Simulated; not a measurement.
# Cl2F4HW with multiplicity 2: reaction (atom abstraction by a radical)

How high is the barrier for the reaction (atom abstraction by a radical)? Relax the two ends, then run a nudged elastic band between them. Meant to form: F2–Cl8; to break: W1–F2. The start is a guess near the saddle point, from which both ends are pulled out.

All numbers below are computed with an electronic-structure code (UHF/def2-SVP).

### 1 Starting point

Bond lengths: W1–F2 2.100 Å, W1–F3 1.850 Å, W1–Cl4 2.390 Å, W1–F5 1.850 Å, W1–H6 1.720 Å, W1–F7 1.850 Å, F2–Cl8 1.800 Å. Angles (14 of 16 angles, heavy atoms first): W1–F2–Cl8 180.0°, F2–W1–F3 90.0°, F2–W1–Cl4 90.0°, F2–W1–F5 90.0°, F2–W1–F7 180.0°, F3–W1–Cl4 90.0°, F3–W1–F5 180.0°, F3–W1–F7 90.0°, Cl4–W1–F5 90.0°, Cl4–W1–F7 90.0°, F5–W1–F7 90.0°, F2–W1–H6 90.0°, F3–W1–H6 90.0°, Cl4–W1–H6 180.0°.

Coordinates:

```xyz
8

W     0.0000    0.0000    0.0000
F     0.0000    0.0000    2.1000
F     1.8500    0.0000    0.0000
Cl    0.0000    2.3900    0.0000
F    -1.8500    0.0000    0.0000
H     0.0000   -1.7200    0.0000
F     0.0000    0.0000   -1.8500
Cl    0.0000    0.0000    3.9000
```

### 2 A restrained relaxation towards end A

Springs on the bonds that form and break draw the guess towards this end; the thresholds are loose.

input.yaml reads:

```yaml
crystal:
  periodic: [false, false, false]
  atoms:
    - { symbol: W, position_ang: [0.0, 0.0, 0.0] }
    - { symbol: F, position_ang: [0.0, 0.0, 2.1] }
    - { symbol: F, position_ang: [1.85, 0.0, 0.0] }
    - { symbol: Cl, position_ang: [0.0, 2.39, 0.0] }
    - { symbol: F, position_ang: [-1.85, 0.0, 0.0] }
    - { symbol: H, position_ang: [0.0, -1.72, 0.0] }
    - { symbol: F, position_ang: [0.0, 0.0, -1.85] }
    - { symbol: Cl, position_ang: [0.0, 0.0, 3.9] }
magnetization:
  spin_polarized: true
  initial_magnetization: 1
basis:
  gaussian: { orbitals: def2-SVP }
hamiltonian:
  xc: hf
relax:
  f_tol: 0.15
  max_steps: 25
  restrain:
    - { distance: [1, 7], at: 2.7, k: 30.0 }
    - { distance: [0, 1], at: 1.85, k: 30.0 }
```

Run with:

```bash
$ dft run input.yaml --threads 4 --pin off --max-ram 5120MiB --backend cpu --events-out ev --progress --plain --runs-dir out
```

The log of the run:

```text
Warning: RAYON_NUM_THREADS=4 ignored (pool sized by the plan → 4); use --threads N
The last accepted step is kept in <dir> (removed where the run ends without a failure and the disk answers)
Engine: dft, x86_64-unknown-linux-gnu
Functional definition: HF
  exchange = exact_x
  correlation = 0
1297 factors; integrals over basis functions are off by at most 4.1e-4 eV
mean field evaluation 1: about -37623.1792 eV, gradient 5.1e1 eV
mean field evaluation 2: about -37623.1875 eV, gradient 5.1e1 eV
mean field evaluation 4: about -37633.4552 eV, gradient 1.6e1 eV
mean field evaluation 8: about -37634.8956 eV, gradient 4.8e-1 eV
mean field evaluation 16: about -37626.4938 eV, gradient 1.1e1 eV
mean field evaluation 32: about -37634.9782 eV, gradient 6.6e-1 eV
mean field evaluation 64: about -37635.1576 eV, gradient 2.4e-1 eV
mean field evaluation 96: about -37635.8703 eV, gradient 1.3e-2 eV
mean field evaluation 128: about -37635.5121 eV, gradient 3.2e0 eV
mean field evaluation 160: about -37635.7033 eV, gradient 3.8e0 eV
mean field evaluation 192: about -37635.8715 eV, gradient 1.9e-2 eV
mean field evaluation 224: about -37635.7233 eV, gradient 6.5e-1 eV
mean field evaluation 256: about -37634.8350 eV, gradient 4.5e-1 eV
mean field evaluation 288: about -37634.3597 eV, gradient 3.8e-1 eV
mean field evaluation 320: about -37634.0938 eV, gradient 5.3e-1 eV
mean field evaluation 352: about -37634.9692 eV, gradient 3.4e0 eV
mean field evaluation 384: about -37633.8276 eV, gradient 4.2e0 eV
mean field evaluation 416: about -37634.3425 eV, gradient 5.7e-1 eV
mean field evaluation 448: about -37633.1300 eV, gradient 1.8e0 eV
mean field evaluation 480: about -37635.1590 eV, gradient 6.0e-3 eV
mean field evaluation 512: about -37633.7553 eV, gradient 4.2e0 eV
mean field evaluation 544: about -37630.0876 eV, gradient 1.2e1 eV
mean field evaluation 576: about -37634.4002 eV, gradient 3.7e-1 eV
mean field -37635.87608029 eV, -1383.0929354378 hartree, gradient 7.2e-8 eV, S^2 0.858128; 11 other end points of the search recorded, 0 dependent functions left out
the calculation of the forces begins
reference -37635.87608029 eV, -1383.0929354378 hartree; 43, 42 occupied and 86, 87 virtual orbitals, 1297 factors
relax step   1: F+E_penalty+E_count = -37635.87608029 eV  Δ(F+E_penalty+E_count) = +0.000e0 eV  max|allowed force component| = 3.533e0 eV/Å  E_restraint = 13.08750000 eV  max|allowed force component, restraints' pulls added| = 3.097e1 eV/Å  Δτ_max = 0.0000 Å  (1723 SCF iters, accepted)
  distance F 1 - Cl 7 = 1.8000 Å
  distance W 0 - F 1 = 2.1000 Å
these checks for a lower state are left out or cut short: starts, cluster_reference, orbital_swaps, neighbouring_geometries, increment
1297 factors; integrals over basis functions are off by at most 6.1e-4 eV
mean field evaluation 608: about -37635.1069 eV, gradient 1.9e-5 eV
mean field -37637.20135818 eV, -1383.1416385017 hartree, gradient 2.3e-5 eV, S^2 0.756122; 1 other end points of the search recorded, 0 dependent functions left out
the calculation of the forces begins
reference -37637.20135818 eV, -1383.1416385017 hartree; 43, 42 occupied and 86, 87 virtual orbitals, 1297 factors
relax step   2: F+E_penalty+E_count = -37637.20135818 eV  Δ(F+E_penalty+E_count) = -1.325e0 eV  max|allowed force component| = 5.806e0 eV/Å  E_restraint = 5.22135355 eV  max|allowed force component, restraints' pulls added| = 2.656e1 eV/Å  Δτ_max = 0.1928 Å  (170 SCF iters, accepted)
  distance F 1 - Cl 7 = 2.1208 Å
  distance W 0 - F 1 = 1.9625 Å
these checks for a lower state are left out or cut short: starts, cluster_reference, orbital_swaps, neighbouring_geometries, increment
1297 factors; integrals over basis functions are off by at most 6.5e-4 eV
mean field -37637.94067444 eV, -1383.1688078731 hartree, gradient 1.4e-5 eV, S^2 0.755675; 1 other end points of the search recorded, 0 dependent functions left out
the calculation of the forces begins
reference -37637.94067444 eV, -1383.1688078731 hartree; 43, 42 occupied and 86, 87 virtual orbitals, 1297 factors
relax step   3: F+E_penalty+E_count = -37637.94067444 eV  Δ(F+E_penalty+E_count) = -7.393e-1 eV  max|allowed force component| = 3.122e0 eV/Å  E_restraint = 0.90916355 eV  max|allowed force component, restraints' pulls added| = 7.567e0 eV/Å  Δτ_max = 0.1949 Å  (92 SCF iters, accepted)
  distance F 1 - Cl 7 = 2.4744 Å
  distance W 0 - F 1 = 1.7514 Å
these checks for a lower state are left out or cut short: starts, cluster_reference, orbital_swaps, neighbouring_geometries, increment
1298 factors; integrals over basis functions are off by at most 6.7e-4 eV
mean field -37638.22217217 eV, -1383.1791527238 hartree, gradient 9.7e-6 eV, S^2 0.755551; 0 other end points of the search recorded, 0 dependent functions left out
the calculation of the forces begins
reference -37638.22217217 eV, -1383.1791527238 hartree; 43, 42 occupied and 86, 87 virtual orbitals, 1298 factors
relax step   4: F+E_penalty+E_count = -37638.22217217 eV  Δ(F+E_penalty+E_count) = -2.815e-1 eV  max|allowed force component| = 1.011e0 eV/Å  E_restraint = 0.04312433 eV  max|allowed force component, restraints' pulls added| = 1.843e0 eV/Å  Δτ_max = 0.1947 Å  (58 SCF iters, accepted)
  distance F 1 - Cl 7 = 2.6500 Å
  distance W 0 - F 1 = 1.8306 Å
these checks for a lower state are left out or cut short: starts, cluster_reference, orbital_swaps, neighbouring_geometries, increment
1298 factors; integrals over basis functions are off by at most 6.6e-4 eV
mean field evaluation 640: about -37638.2804 eV, gradient 2.6e-2 eV
mean field -37638.29070146 eV, -1383.1816711289 hartree, gradient 8.5e-6 eV, S^2 0.755518; 0 other end points of the search recorded, 0 dependent functions left out
the calculation of the forces begins
reference -37638.29070146 eV, -1383.1816711289 hartree; 43, 42 occupied and 86, 87 virtual orbitals, 1298 factors
relax step   5: F+E_penalty+E_count = -37638.29070146 eV  Δ(F+E_penalty+E_count) = -6.853e-2 eV  max|allowed force component| = 6.568e-1 eV/Å  E_restraint = 0.00234610 eV  max|allowed force component, restraints' pulls added| = 4.015e-1 eV/Å  Δτ_max = 0.0895 Å  (61 SCF iters, accepted)
  distance F 1 - Cl 7 = 2.7098 Å
  distance W 0 - F 1 = 1.8423 Å
these checks for a lower state are left out or cut short: starts, cluster_reference, orbital_swaps, neighbouring_geometries, increment
1298 factors; integrals over basis functions are off by at most 6.6e-4 eV
mean field -37638.30146130 eV, -1383.1820665459 hartree, gradient 7.6e-6 eV, S^2 0.755517; 0 other end points of the search recorded, 0 dependent functions left out
the calculation of the forces begins
reference -37638.30146130 eV, -1383.1820665459 hartree; 43, 42 occupied and 86, 87 virtual orbitals, 1298 factors
relax step   6: F+E_penalty+E_count = -37638.30146130 eV  Δ(F+E_penalty+E_count) = -1.076e-2 eV  max|allowed force component| = 5.239e-1 eV/Å  E_restraint = 0.00325823 eV  max|allowed force component, restraints' pulls added| = 1.147e-1 eV/Å  Δτ_max = 0.0429 Å  (57 SCF iters, accepted)
  distance F 1 - Cl 7 = 2.7119 Å
  distance W 0 - F 1 = 1.8412 Å
1298 factors; integrals over basis functions are off by at most 6.6e-4 eV
mean field evaluation 672: about -37638.1187 eV, gradient 1.1e0 eV
mean field evaluation 704: about -37638.1140 eV, gradient 4.2e0 eV
mean field evaluation 736: about -37638.1126 eV, gradient 4.2e0 eV
mean field evaluation 768: about -37638.1379 eV, gradient 1.3e0 eV
mean field evaluation 800: about -37636.7769 eV, gradient 2.6e0 eV
mean field evaluation 832: about -37636.6093 eV, gradient 5.9e-1 eV
mean field evaluation 864: about -37635.5737 eV, gradient 1.1e1 eV
mean field evaluation 896: about -37636.3340 eV, gradient 3.5e0 eV
mean field evaluation 928: about -37636.5433 eV, gradient 5.8e-1 eV
mean field evaluation 960: about -37630.9984 eV, gradient 3.9e1 eV
mean field evaluation 992: about -37636.2032 eV, gradient 3.6e0 eV
mean field evaluation 1024: about -37631.0116 eV, gradient 3.8e1 eV
mean field evaluation 1056: about -37638.1486 eV, gradient 2.5e-5 eV
mean field evaluation 1088: about -37631.0238 eV, gradient 1.1e1 eV
mean field -37638.30146130 eV, -1383.1820665459 hartree, gradient 7.6e-6 eV, S^2 0.755517; 5 other end points of the search recorded, 0 dependent functions left out
the calculation of the forces begins
reference -37638.30146130 eV, -1383.1820665459 hartree; 43, 42 occupied and 86, 87 virtual orbitals, 1298 factors
Total energy: -37638.30146130 eV, -1383.1820665459 hartree
Atom 0 at    -0.000000     0.109634    -0.072579 Å, force     0.000000     0.056264     0.257566 eV/Å
Atom 1 at    -0.000000    -0.082306     1.758630 Å, force     0.000000     0.109908    -0.523884 eV/Å
Atom 2 at     1.809661    -0.098282    -0.079790 Å, force    -0.015576     0.026693    -0.046754 eV/Å
Atom 3 at    -0.000000     2.447612     0.026771 Å, force     0.000000    -0.039363     0.087386 eV/Å
Atom 4 at    -1.809661    -0.098282    -0.079790 Å, force     0.015576     0.026693    -0.046754 eV/Å
Atom 5 at     0.000000    -1.578780     0.012718 Å, force    -0.000000    -0.114702    -0.050126 eV/Å
Atom 6 at     0.000000    -0.055587    -1.884278 Å, force     0.000000    -0.076670     0.062655 eV/Å
Atom 7 at     0.000000     0.025993     4.468319 Å, force    -0.000000     0.011178     0.259911 eV/Å
Dipole moment:     0.000000    -0.093774    -0.129306 e Å
```

Run time: 44 s. Hardware: 4 threads of AMD EPYC 9R45 (Zen 5), shared host; peak memory 0.72 GiB.

Relaxation path:

```csv
step,energy from step 1 (eV),largest force component (eV/Å)
1,0.0000,3.5330
2,-1.3253,5.8060
3,-2.0646,3.1220
4,-2.3461,1.0110
5,-2.4146,0.6568
6,-2.4254,0.5239
```

Step 1 is the start. Energies and forces in the table leave out the springs, which the log lists apart; the run stops on the force with the springs' pull added.

After: Bond lengths: W1–F2 1.841 Å, W1–F3 1.822 Å, W1–Cl4 2.340 Å, W1–F5 1.822 Å, W1–H6 1.691 Å, W1–F7 1.819 Å. Angles (14 of 15 angles, heavy atoms first): F2–W1–F3 89.5°, F2–W1–Cl4 93.6°, F2–W1–F5 89.5°, F2–W1–F7 168.8°, F3–W1–Cl4 96.6°, F3–W1–F5 166.9°, F3–W1–F7 89.2°, Cl4–W1–F5 96.6°, Cl4–W1–F7 97.6°, F5–W1–F7 89.2°, F2–W1–H6 81.1°, F3–W1–H6 83.5°, Cl4–W1–H6 174.7°, F5–W1–H6 83.5°.

Pairs that crossed the distance rule for bonds on the way: moved apart F2–Cl8.

### 3 End point A

It starts where the restrained run ended.

input.yaml reads:

```yaml
crystal:
  periodic: [false, false, false]
  atoms:
    - { symbol: W, position_ang: [0.0, 0.109634, -0.072579] }
    - { symbol: F, position_ang: [0.0, -0.082306, 1.75863] }
    - { symbol: F, position_ang: [1.809661, -0.098282, -0.07979] }
    - { symbol: Cl, position_ang: [0.0, 2.447612, 0.026771] }
    - { symbol: F, position_ang: [-1.809661, -0.098282, -0.07979] }
    - { symbol: H, position_ang: [0.0, -1.57878, 0.012718] }
    - { symbol: F, position_ang: [0.0, -0.055587, -1.884278] }
    - { symbol: Cl, position_ang: [0.0, 0.025993, 4.468319] }
magnetization:
  spin_polarized: true
  initial_magnetization: 1
basis:
  gaussian: { orbitals: def2-SVP }
hamiltonian:
  xc: hf
relax:
  f_tol: 0.03
  max_steps: 50
output:
  orbitals: {}
```

Run with:

```bash
$ dft run input.yaml --threads 4 --pin off --max-ram 5120MiB --backend cpu --events-out ev --progress --plain --runs-dir out
```

The log of the run, cut to the lines that bear on the results:

```text
Warning: RAYON_NUM_THREADS=4 ignored (pool sized by the plan → 4); use --threads N
[...]
[... 1 set-up line as earlier in the session ...]
[...]
1298 factors; integrals over basis functions are off by at most 2.1e-4 eV
[...]
mean field -37638.30147346 eV, -1383.1820669926 hartree, gradient 4.7e-6 eV, S^2 0.755517; 4 other end points of the search recorded, 0 dependent functions left out
[...]
reference -37638.30147346 eV, -1383.1820669926 hartree; 43, 42 occupied and 86, 87 virtual orbitals, 1298 factors
[...]
Atom 3 at    -0.000000     2.423685     0.128869 Å, force    -0.000000     0.003466     0.004084 eV/Å
Atom 4 at    -1.809694    -0.081780    -0.241618 Å, force    -0.007619     0.000756    -0.003048 eV/Å
Atom 5 at    -0.000000    -1.556448     0.090213 Å, force    -0.000000    -0.004674    -0.000306 eV/Å
Atom 6 at     0.000000    -0.132286    -1.973104 Å, force     0.000000     0.001432     0.000799 eV/Å
Atom 7 at     0.000000     0.011089     4.882161 Å, force    -0.000000     0.000021     0.000221 eV/Å
Dipole moment:     0.000000    -0.088828    -0.144996 e Å
```

It took 33 s on 4 threads of AMD EPYC 9R45 (Zen 5), shared host; peak memory 0.54 GiB.

Relaxation path:

```csv
step,energy from step 1 (eV),largest force component (eV/Å)
1,0.0000,0.5240
2,-0.0198,0.2244
3,-0.0410,0.0985
4,-0.0549,0.1588
5x,-0.0540,0.6490
6,-0.0628,0.0277
7,-0.0640,0.0757
8,-0.0643,0.0960
9,-0.0648,0.0086
```

Step 1 is the start. 1 step was tried and not accepted (5; marked x where the table lists them).

After: Bond lengths: W1–F2 1.844 Å, W1–F3 1.822 Å, W1–Cl4 2.329 Å, W1–F5 1.822 Å, W1–H6 1.690 Å, W1–F7 1.823 Å. Angles (14 of 15 angles, heavy atoms first): F2–W1–F3 91.9°, F2–W1–Cl4 87.0°, F2–W1–F5 91.9°, F2–W1–F7 167.9°, F3–W1–Cl4 96.4°, F3–W1–F5 166.8°, F3–W1–F7 86.8°, Cl4–W1–F5 96.4°, Cl4–W1–F7 105.0°, F5–W1–F7 86.8°, F2–W1–H6 76.9°, F3–W1–H6 84.3°, Cl4–W1–H6 164.0°, F5–W1–H6 84.3°.

[end of part 1 of 4]
